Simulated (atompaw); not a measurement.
# Pseudopotential generation for aluminium: PAW (atompaw), PBE

Aim: build the potential from the settings below, then test how well it stands in for the atom: scattering, ghost states and the plane-wave cutoff that it needs.

Program: atompaw 4.2.0.5. Reference atom: PBE, scalar-relativistic, spherical and spin-unpolarised. All values are calculated.

**1. The atom and the settings**

Typed settings, in words:

```json
{"element": "aluminium (Al, Z = 13)", "type": "PAW", "frozen core": "[Ne]", "valence charge": "3", "reference configuration": "3s2 3p1", "partial waves": "3s (bound): rc 1.70 bohr; 3s channel at 2.4 Ry: rc 1.70 bohr; 3p (bound): rc 2.05 bohr; 3p channel at 2.65 Ry: rc 2.05 bohr; 3d channel at -0.2 Ry: rc 2.05 bohr; 3d channel at 0.8 Ry: rc 2.05 bohr", "local potential": "ultrasoft scheme with l = 3 at 0 Ry, radius 1.65 bohr", "core correction": "smooth core density matched at 1.05 bohr", "augmentation charge": "besselshape compensation charge, radius 1.85 bohr; PAW radius 2.05 bohr; waves and projectors: custom polynom2 7 10 vanderbiltortho"}
```

The outer shells as boxes (Hund's rule for the drawing; the calculation is spin-unpolarised):

```
[Ne] core
3s [↑↓]
3p [↑ ][  ][  ]
```

An earlier all-electron run gives the scale for the radii.

All-electron outer shells of the reference configuration (PBE, scalar-relativistic, ld1.x):

| shell | level (eV) | outermost node (bohr) | outermost maximum (bohr) |
| --- | --- | --- | --- |
| 2s | -108.17 | 0.16 | 0.50 |
| 2p | -69.64 | – | 0.43 |
| 3s | -7.75 | 0.80 | 2.09 |
| 3p | -2.71 | 0.82 | 2.64 |

**2. Generation**

Input file Al.input:

```
Al 13
GGA-PBE scalarrelativistic loggrid 1500 logderivrange -3 5 201
3 3 0 0 0 0
3 1 1
0 0 0
c
c
v
c
v
2
2.05 1.85 1.65 1.05
y
2.4
n
y
2.65
n
y
-0.2
y
0.8
n
custom polynom2 7 10 vanderbiltortho besselshape
3 0 ultrasoft
1.70
1.70
2.05
2.05
2.05
2.05
PWSCFOUT
UPFDX 0.0125d0 UPFXMIN -7.d0 UPFZMESH 13.d0
END
```

Run with:

```sh
$ atompaw < Al.input > Al.log
```

The output, the file Al (summary file):

```text
 Completed calculations for Al (AE)

 Exchange-correlation type: GGA, Perdew-Burke-Ernzerhof

 Radial integration grid is logarithmic 
 r0 =   6.0512684E-04 h =   7.8666489E-03   n =      1500 rmax =   8.0000000E+01

 Scalar relativistic calculation

 AEatom converged in  31 iterations
   nz     =  13.00
   delta  =       5.440530952873E-17

 All Electron Orbital energies:         
  n  l      occupancy      energy
  1  0      2.0000000E+00 -1.1106708E+02
  2  0      2.0000000E+00 -7.9499927E+00
  3  0      2.0000000E+00 -5.6982842E-01
  2  1      6.0000000E+00 -5.1186704E+00
  3  1      1.0000000E+00 -1.9933563E-01

 Total energy
   Total                    :     -485.36937290474447

 ---
 Completed calculations for Al (SC)

 Exchange-correlation type: GGA, Perdew-Burke-Ernzerhof

 Radial integration grid is logarithmic 
 r0 =   6.0512684E-04 h =   7.8666489E-03   n =      1500 rmax =   8.0000000E+01

 Scalar relativistic calculation

 SCatom converged in   1 iterations
   nz     =  13.00
   delta  =       1.586559051210E-17

 Valence Electron Orbital energies:         
  n  l      occupancy      energy
   3  0      2.0000000E+00 -5.6982842E-01
   3  1      1.0000000E+00 -1.9933563E-01

 Total energy
   Total                    :     -485.36937290458991
   Valence                  :      -39.22637731770865

 PAW parameters: 
       lmax =            2
         rc =    2.0621498754188852     
        irc =         1035
   rc_shape =    1.8616273671896579     
    rc_vloc =    1.6543539811720838     
    rc_core =    1.0563342107819660     
   Vloc: Non norm-conserving form with l= 3;e=   0.0000E+00
   Projector type: improved polynomial pseudization + Vanderbilt ortho.
   Bessel compensation charge shape zeroed at   1.8616E+00

 Number of basis functions     6
 No.   n  nodes  l      Energy         Cp coeff         Occ
  1    3    2    0   -0.5698284E+00  0.1838822E+03  0.2000000E+01
  2  999    3    0    0.2400000E+01  0.1269185E+00  0.0000000E+00
  3    3    1    1   -0.1993356E+00  0.7475550E+03  0.1000000E+01
  4  999    2    1    0.2650000E+01  0.4730014E+01  0.0000000E+00
  5  999    0    2   -0.2000000E+00 -0.5192290E+03  0.0000000E+00
  6  999    1    2    0.8000000E+00 -0.2038735E+03  0.0000000E+00

 Eigenvalues of overlap operator (in the basis of projectors):
    1        3.22588990E-03
    2        5.97661349E-02
    3        2.04053175E+00
    4        3.07512897E+02
    5        1.73455841E+03
    6        4.69211942E+03

 Orbital leakage outside PAW augmentation regions
   orb  is_core?  %out_of_sphere
   1 0    T           0.00
   2 0    T           0.05
   3 0    F          64.93
   2 1    T           0.15
   3 1    F          83.28

 Summary of PAW energies
   Total valence energy     :    -39.22637983285975
   Smooth energy            :     -1.73713235537416
   One center               :    -37.48924747748559
   Smooth kinetic           :      1.32873367176444
   Vloc energy              :     -0.04924255285122
   Smooth exch-corr         :     -6.80646058988281
   One-center xc            :    -30.05548886996869
```

Wall time 6.7 s (1 thread of Intel Xeon at 2.50GHz, shared host).

All-electron and pseudo partial waves u(r) = r·R(r), from the program's wave files:

| r (bohr) | 3s AE | 3s PS |
| --- | --- | --- |
| 0.079 | 0.1445 | -0.0004 |
| 0.158 | 0.0072 | 0.0007 |
| 0.237 | -0.1485 | 0.0045 |
| 0.315 | -0.2506 | 0.0121 |
| 0.394 | -0.2933 | 0.0245 |
| 0.473 | -0.2858 | 0.0424 |
| 0.552 | -0.2424 | 0.0659 |
| 0.631 | -0.1760 | 0.0952 |
| 0.710 | -0.0966 | 0.1297 |
| 0.788 | -0.0126 | 0.1684 |
| 0.867 | 0.0732 | 0.2115 |
| 0.946 | 0.1563 | 0.2574 |
| 1.025 | 0.2345 | 0.3050 |
| 1.104 | 0.3065 | 0.3530 |
| 1.183 | 0.3714 | 0.4002 |
| 1.262 | 0.4291 | 0.4455 |
| 1.340 | 0.4791 | 0.4875 |
| 1.419 | 0.5228 | 0.5264 |
| 1.498 | 0.5601 | 0.5613 |
| 1.577 | 0.5915 | 0.5917 |
| 1.656 | 0.6172 | 0.6173 |
| 1.735 | 0.6378 | 0.6378 |
| 1.813 | 0.6532 | 0.6532 |
| 1.892 | 0.6644 | 0.6644 |
| 1.971 | 0.6714 | 0.6714 |
| 2.050 | 0.6747 | 0.6747 |

**3. Scattering by logarithmic derivatives**

Taken from the files of the generation run. The phase is arctan(r·u′/u) with u = r·R, unwrapped, with energies in Ry. A pole is an energy at which the radial function vanishes at the test radius. The pseudo phase is shifted by a multiple of π to meet the all-electron one at the reference energy. Levels narrower than the energy grid can be missing from the poles. The last column is the largest difference on the grid between −1 and +1 Ry.

| channel | radius (bohr) | reference (Ry) | poles AE | poles PS | window around the reference with phases within 0.05 rad (Ry) | largest difference near zero (rad) |
| --- | --- | --- | --- | --- | --- | --- |
| s | 2.06 | -0.57 | 2.62 | 2.62 | the whole range | 0.000 |
| p | 2.06 | -0.20 | 3.48 | 3.48 | the whole range | 0.000 |
| d | 2.06 | -0.20 | 3.82 | 3.83 | the whole range | 0.000 |

Phases (rad) along the scan:

| E (Ry) | p AE | p PS | d AE | d PS |
| --- | --- | --- | --- | --- |
| -3.00 | 1.266 | 1.264 | 1.306 | 1.306 |
| -2.52 | 1.232 | 1.231 | 1.286 | 1.286 |
| -2.04 | 1.186 | 1.186 | 1.261 | 1.261 |
| -1.56 | 1.121 | 1.121 | 1.228 | 1.228 |
| -1.08 | 1.020 | 1.020 | 1.184 | 1.184 |
| -0.60 | 0.844 | 0.844 | 1.119 | 1.119 |
| -0.12 | 0.493 | 0.493 | 1.018 | 1.018 |
| 0.36 | -0.171 | -0.171 | 0.837 | 0.837 |
| 0.84 | -0.818 | -0.818 | 0.459 | 0.459 |
| 1.32 | -1.156 | -1.155 | -0.270 | -0.270 |
| 1.80 | -1.328 | -1.328 | -0.919 | -0.919 |
| 2.28 | -1.429 | -1.429 | -1.233 | -1.232 |
| 2.76 | -1.498 | -1.498 | -1.392 | -1.392 |
| 3.24 | -1.549 | -1.549 | -1.490 | -1.488 |
| 3.72 | -1.591 | -1.591 | -1.559 | -1.557 |
| 4.20 | -1.628 | -1.628 | -1.615 | -1.612 |
| 4.68 | -1.664 | -1.663 | -1.666 | -1.661 |

**4. Plane-wave convergence, by spherical Bessel functions**

This step uses the generator's waves and projectors in a separate script. Basis: spherical Bessel functions vanishing at 20 bohr, q² up to the cutoff; potential fixed at the reference.

All-electron valence levels (Ry): 3s -0.5698, 3p -0.1993. The lowest levels of each channel (Ry) by cutoff; the last column sums, over occupied levels, occupation times the distance from the level at 400 Ry. A positive value at high cutoff is not a bound level.

| cutoff (Ry) | s #1 | s #2 | p #1 | p #2 | d #1 | f #1 | Σ f·Δε (mRy) |
| --- | --- | --- | --- | --- | --- | --- | --- |
| 8 | -0.5838 | -0.0244 | -0.1994 | 0.0242 | 0.0453 | 0.1021 | 28.1 |
| 10 | -0.5851 | -0.0246 | -0.1995 | 0.0242 | 0.0452 | 0.1021 | 30.8 |
| 12 | -0.6618 | -0.3106 | -0.1995 | 0.0242 | 0.0452 | 0.1021 | 184.1 |
| 15 | -3.7628 | -0.5668 | -0.1995 | 0.0242 | 0.0452 | 0.1021 | 6.3 |
| 18 | -7.7668 | -0.5697 | -1.4081 | -0.1992 | 0.0452 | 0.1021 | 0.5 |
| 21 | -9.2873 | -0.5698 | -4.9692 | -0.1993 | 0.0452 | 0.1021 | 0.0 |
| 25 | -10.1087 | -0.5698 | -8.1962 | -0.1993 | 0.0452 | 0.1021 | 0.0 |
| 400 | -10.7342 | -0.5698 | -10.1492 | -0.1993 | 0.0452 | 0.1021 | 0.0 |

The sum stays within 10 mRy from 15 Ry and within 1 mRy from 18 Ry. The sum leaves out empty levels, which can need more. Ghost test: ghost states, bound below the all-electron valence or empty levels of the same l: s at -146.0 eV, p at -138.1 eV.

**5. Outcome**

```
                                                quantity                             value
               cutoffs for 10 and 1 mRy, occupied levels                   15 Ry and 18 Ry
                                            bound ghosts  s at -146.05 eV, p at -138.09 eV
largest phase difference near zero energy, channels read                         0.000 rad
         lowest eigenvalue of the overlap (Bessel basis)                         0.179 (s)
        share of valence orbitals outside the PAW sphere                  3s 65 %, 3p 83 %
                                                UPF file                           written
```

What this shows: It has a bound ghost (s, p), a state that the atom doesn't have, and that rules the file out. It counts as soft on the atom at that tolerance, with 15 Ry needed at the looser tolerance. The slowest occupied level is 3s: taken alone it needs 18 Ry to come within 1 mRy, against 6 Ry or less for 3p. Near zero energy the phases of the channels with partial waves agree within 0.001 rad.
